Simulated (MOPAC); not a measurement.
# PM6-D3 (photon energies (0, 1.17) eV) run of CH8InNSi2 (SMILES C1[NH][InH][SiH2][SiH2]1)

Aim: the energy difference between two shapes of CH8InNSi2 at PM6-D3 (photon energies (0, 1.17) eV), from 2 runs. 

The results are computed with MOPAC 23.2.5.

7 further runs of the same task are left out: 2 that didn't finish, 5 set aside as unsound or not needed.

## Step 1: The system as given

CH8InNSi2 has 13 atoms, charge 0, and is taken as a singlet. SMILES: `C1[NH][InH][SiH2][SiH2]1`. Geometry: a GFN2-xTB relaxation, a rough one for these elements and not checked as a minimum. This is one conformer, not always the lowest.

Bond lengths: C1–N2 1.449 Å, N2–In3 2.134 Å, In3–Si4 2.634 Å, C1–Si5 1.942 Å, Si4–Si5 2.329 Å, C1–H6 1.096 Å, C1–H7 1.099 Å, N2–H8 1.017 Å, In3–H9 1.813 Å, Si4–H10 1.474 Å, Si4–H11 1.478 Å, Si5–H12 1.473 Å, Si5–H13 1.471 Å. Some angles: C1–N2–In3 114.2°, N2–C1–Si5 118.0°, N2–In3–Si4 96.5°, In3–Si4–Si5 90.8°, C1–Si5–Si4 105.4°, C1–N2–H8 109.4°, In3–N2–H8 116.0°, N2–C1–H6 110.3°, N2–C1–H7 107.1°, Si5–C1–H6 108.0°.

## Step 2: The polarisability at PM6-D3 (photon energies (0, 1.17) eV)

calc.mop reads:

```
PM6-D3 1SCF POLAR(E=(0.0,1.17)) MMOK AUX(PRECISION=6) THREADS=1


C     -0.629870 1     1.150550 1     0.676350 1
N     -1.283580 1    -0.041710 1     1.176930 1
In    -0.101790 1    -1.812860 1     1.038380 1
Si     1.355340 1    -1.038940 1    -1.014590 1
Si     0.297620 1     1.035840 1    -1.025440 1
H     -1.345360 1     1.979050 1     0.616680 1
H      0.123250 1     1.442580 1     1.421090 1
H     -2.222540 1    -0.100180 1     0.791220 1
H     -0.559560 1    -2.858470 1     2.447310 1
H      2.807940 1    -1.132250 1    -0.779440 1
H      1.054370 1    -1.969750 1    -2.122100 1
H     -0.685380 1     1.144010 1    -2.117120 1
H      1.189580 1     2.202130 1    -1.109280 1
```

Command:

```bash
$ mopac calc.mop
```

calc.out (excerpt; [...] marks lines left out):

```text
MOPAC v23.2.5
PM6-D3 CALCULATION RESULTS
[...]
           Empirical Formula: C H8 N In Si2  =    13 atoms
      MOLECULAR POINT GROUP   :   C1
[...]
     SCF FIELD WAS ACHIEVED
[...]
          FINAL HEAT OF FORMATION =         91.09077 KCAL/MOL =     381.12377 KJ/MOL
          COSMO AREA              =        163.02 SQUARE ANGSTROMS
          COSMO VOLUME            =        169.61 CUBIC ANGSTROMS
          IONIZATION POTENTIAL    =          7.636404 EV
          HOMO LUMO ENERGIES (EV) =         -7.636 -0.682
          NO. OF FILLED LEVELS    =         14
          MOLECULAR WEIGHT        =        205.0719         POINT GROUP:  C1
[...]
              NET ATOMIC CHARGES AND DIPOLE CONTRIBUTIONS
  ATOM NO.   TYPE          CHARGE      No. of ELECS.   s-Pop       p-Pop       d-Pop
    1          C          -0.397866        4.3979     1.08030     3.31757
    2          N          -0.637491        5.6375     1.64113     3.99636
    3         In           0.285010        2.7150     1.15467     1.56032
    4         Si          -0.021753        4.0218     1.31855     2.39563     0.30758
    5         Si           0.155204        3.8448     1.25507     2.12849     0.46123
    6          H           0.163263        0.8367     0.83674
    7          H           0.165346        0.8347     0.83465
    8          H           0.215244        0.7848     0.78476
    9          H           0.060990        0.9390     0.93901
   10          H           0.001672        0.9983     0.99833
   11          H           0.001244        0.9988     0.99876
   12          H           0.003443        0.9966     0.99656
[...]
 DIPOLE           X         Y         Z       TOTAL
 POINT-CHG.     1.706    -1.857    -1.070     2.740
 HYBRID        -1.027     0.924    -0.164     1.391
 SUM            0.679    -0.933    -1.234     1.690
[...]
          CARTESIAN COORDINATES
    NO.       ATOM         X         Y         Z
     1         C        1.3854    1.7013    0.3350
     2         N        0.0413    1.7673   -0.2020
     3        In       -1.0745   -0.0397    0.0039
     4        Si        0.9961   -1.6673    0.0271
     5        Si        2.4601    0.1402   -0.0862
     6         H        1.9544    2.5923    0.0446
     7         H        1.2974    1.7312    1.4298
     8         H        0.0689    2.1711   -1.1348
     9         H       -2.8105    0.4389    0.2160
    10         H        1.0235   -2.5753    1.1885
    11         H        0.8718   -2.5273   -1.1682
[...]
 * JOB ENDED NORMALLY *
[...]
```

Wall time 0.12 s (1 thread of Arm Neoverse N1, shared host).

## Step 3: The distorted shape

mol.mop reads:

```
PM6-D3 MMOK 1SCF POLAR(E=(0.0,1.17)) THREADS=1 AUX(PRECISION=6)
job CH8InNSi2
C1[NH][InH][SiH2][SiH2]1
C -0.586467 1 1.105939 1 0.612835 1
N -1.262602 1 -0.103516 1 1.192105 1
In -0.089644 1 -1.803312 1 1.043362 1
Si 1.316828 1 -0.984373 1 -1.059752 1
Si 0.259639 1 1.103694 1 -1.042872 1
H -1.311335 1 1.934372 1 0.576520 1
H 0.060582 1 1.423148 1 1.453958 1
H -2.236255 1 -0.135618 1 0.781198 1
H -0.550329 1 -2.889043 1 2.369089 1
H 2.855427 1 -1.124407 1 -0.791082 1
H 1.056224 1 -1.942726 1 -2.096067 1
H -0.710402 1 1.153899 1 -2.152651 1
H 1.171372 1 2.177828 1 -1.097619 1
```

Command:

```bash
$ mopac mol.mop
```

mol.out (excerpt; [...] marks lines left out):

```text
MOPAC v23.2.5
PM6-D3 CALCULATION RESULTS
[...]
           Empirical Formula: C H8 N In Si2  =    13 atoms
      MOLECULAR POINT GROUP   :   C1
[...]
     SCF FIELD WAS ACHIEVED
[...]
          FINAL HEAT OF FORMATION =         98.32470 KCAL/MOL =     411.39056 KJ/MOL
          COSMO AREA              =        163.46 SQUARE ANGSTROMS
          COSMO VOLUME            =        169.83 CUBIC ANGSTROMS
          IONIZATION POTENTIAL    =          7.855560 EV
          HOMO LUMO ENERGIES (EV) =         -7.856 -0.589
          NO. OF FILLED LEVELS    =         14
          MOLECULAR WEIGHT        =        205.0719         POINT GROUP:  C1
[...]
              NET ATOMIC CHARGES AND DIPOLE CONTRIBUTIONS
  ATOM NO.   TYPE          CHARGE      No. of ELECS.   s-Pop       p-Pop       d-Pop
    1          C          -0.459327        4.4593     1.08690     3.37243
    2          N          -0.636203        5.6362     1.66472     3.97148
    3         In           0.291553        2.7084     1.14171     1.56674
    4         Si          -0.076233        4.0762     1.34173     2.43797     0.29653
    5         Si           0.237864        3.7621     1.21477     2.03535     0.51202
    6          H           0.169209        0.8308     0.83079
    7          H           0.185491        0.8145     0.81451
    8          H           0.220315        0.7797     0.77969
    9          H           0.053097        0.9469     0.94690
   10          H           0.011408        0.9886     0.98859
   11          H          -0.001534        1.0015     1.00153
   12          H           0.002319        0.9977     0.99768
[...]
 DIPOLE           X         Y         Z       TOTAL
 POINT-CHG.     1.475    -1.081    -1.205     2.190
 HYBRID        -1.274     1.119     0.017     1.695
 SUM            0.201     0.038    -1.188     1.205
[...]
 * JOB ENDED NORMALLY *
[...]
```

It took 0.12 s on 1 thread of Arm Neoverse N1, shared host.

## Step 4: Results

Level: PM6-D3 (photon energies (0, 1.17) eV).

| quantity | value |
| --- | --- |
| first shape: dipole moment | 1.69 D |
| first shape: HOMO energy | -7.64 eV |
| first shape: LUMO energy | -0.68 eV |
| first shape: HOMO–LUMO gap | 6.95 eV |
| first shape: heat of formation | 91.1 kcal/mol |
| first shape: mean static polarisability | 103.6 bohr³ |
| distorted shape: dipole moment | 1.21 D |
| distorted shape: HOMO energy | -7.86 eV |
| distorted shape: LUMO energy | -0.59 eV |
| distorted shape: HOMO–LUMO gap | 7.27 eV |
| distorted shape: heat of formation | 98.3 kcal/mol |
| distorted shape: mean static polarisability | 102.4 bohr³ |
| energy change with the atoms displaced | 0.314 eV |

With the atoms displaced the energy rises by 0.31 eV (30.3 kJ/mol). The first shape isn't relaxed at this level, so the change isn't measured from a minimum.
